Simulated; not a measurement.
# SiAsH3 (singlet): wave-function methods side by side, cc-pVDZ

The task here is to estimate one member of a computed series from the others.

Computed with an electronic-structure code, Gaussian basis. Level: cc-pVDZ, core rule «outside noble gas», up to 19 orbitals frozen.

To be run: UHF; CCSD(T) on RHF; CCSD(T) on UHF; BCCD(T) on RHF; CISD; CCSDT(Q) on RHF; CCSDT(Q) on UHF.

23 further runs of the same task are left out: 2 for a known fault of the program, 13 that didn't finish, 8 set aside as unsound or not needed.

### The system

The geometry is a PBE0/def2-TZVP stationary point (not a proven minimum) of the parent state, kept for this charge and spin. No spin-orbit coupling is included. The filled d shell of As may be among the frozen orbitals whatever the setting's name suggests; the logs give the count.

5 atoms, charge 0, spin multiplicity 1.

Atoms are counted from 1 here; the program's logs count them from 0.

Bond lengths: Si1–As2 2.357 Å, Si1–H3 1.488 Å, Si1–H4 1.488 Å, Si1–H5 1.488 Å. Angles: As2–Si1–H3 110.3°, As2–Si1–H4 110.3°, As2–Si1–H5 110.3°, H3–Si1–H4 108.7°, H3–Si1–H5 108.7°, H4–Si1–H5 108.7°.

The first run:

in.yaml reads:

```yaml
crystal:
  periodic: [false, false, false]
  atoms:
    - {symbol: Si, position_ang: [-1.650542, -0.011519, 0.004128]}
    - {symbol: As, position_ang: [0.706158, 0.004928, -0.001766]}
    - {symbol: H, position_ang: [-2.175948, 1.381149, 0.007507]}
    - {symbol: H, position_ang: [-2.158302, -0.715039, 1.213602]}
    - {symbol: H, position_ang: [-2.164376, -0.711463, -1.204855]}
basis:
  gaussian: {orbitals: cc-pVDZ}
magnetization: {spin_polarized: true, initial_magnetization: 0}
hamiltonian: {xc: hf}
output: {orbitals: {seedname: orbitals}}
```

Launch:

```bash
$ dft run in.yaml --threads 1 --pin off --events-out ev --progress --plain --max-ram 2393MiB
```

Steps of the session up to this table: UHF; CCSD(T) on RHF; CCSD(T) on UHF; BCCD(T) on RHF; CISD; CCSDT(Q) on RHF; CCSDT(Q) on UHF.

One table of the session follows, with a row left open; its other results are not shown here.

It belongs to the step «Misses and costs». 

```
   method  from RCCSDT(Q) (kcal/mol)
      RHF                          ?
      UHF                    +122.90
     RMP2                     +39.77
     UMP2                     +17.11
     CISD                     +25.10
    RCCSD                     +10.28
    UCCSD                     -11.34
 RCCSD(T)                      +5.27
 UCCSD(T)                     -16.63
  BCCD(T)                      +5.31
   RCCSDT                      +0.99
   UCCSDT                     -23.04
RCCSDT(Q)                          0
UCCSDT(Q)                     -24.44
```

Estimate the missing values for RHF.

The run gave: from RCCSDT(Q) (kcal/mol): +154.42. In the column «from RCCSDT(Q) (kcal/mol)» it is the highest.

The program flags RCCSD(T), UCCSD(T), RCCSDT(Q), UCCSDT(Q) as in doubt (see the logs), so the zero of the table is itself unsure.

Limits of these values: The determinant is far from a pure spin state, so its energy mixes those of several spin states (harmless only where they are near-degenerate, as at dissociation). The report flags that the cluster equations may have other roots. The program flags RCCSD(T), UCCSD(T), RCCSDT(Q), UCCSDT(Q) as in doubt, so the zero of the table is itself unsure. Warnings: restricted reference is unstable; spin contamination. Restricted and unrestricted rows rest on different reference determinants; where their highest levels disagree by more than a few hundredths of an eV, they describe different states and don't form one ladder. Warnings in the runs' records: orbital response error.

Cost: 7 timed runs behind this (inputs of 5 atoms) took 3.3 to 93 s of wall time each (median 11 s), on one thread of Arm Neoverse V2. Of these: BCCD(T)/cc-pVDZ, 9.5 s; CCSD(T)/cc-pVDZ (2 runs), 11 to 23 s each; CCSDT(Q)/cc-pVDZ (2 runs), 18 to 93 s each. Each time covers all that its run computed. The hosts were shared, and the program was a development build.
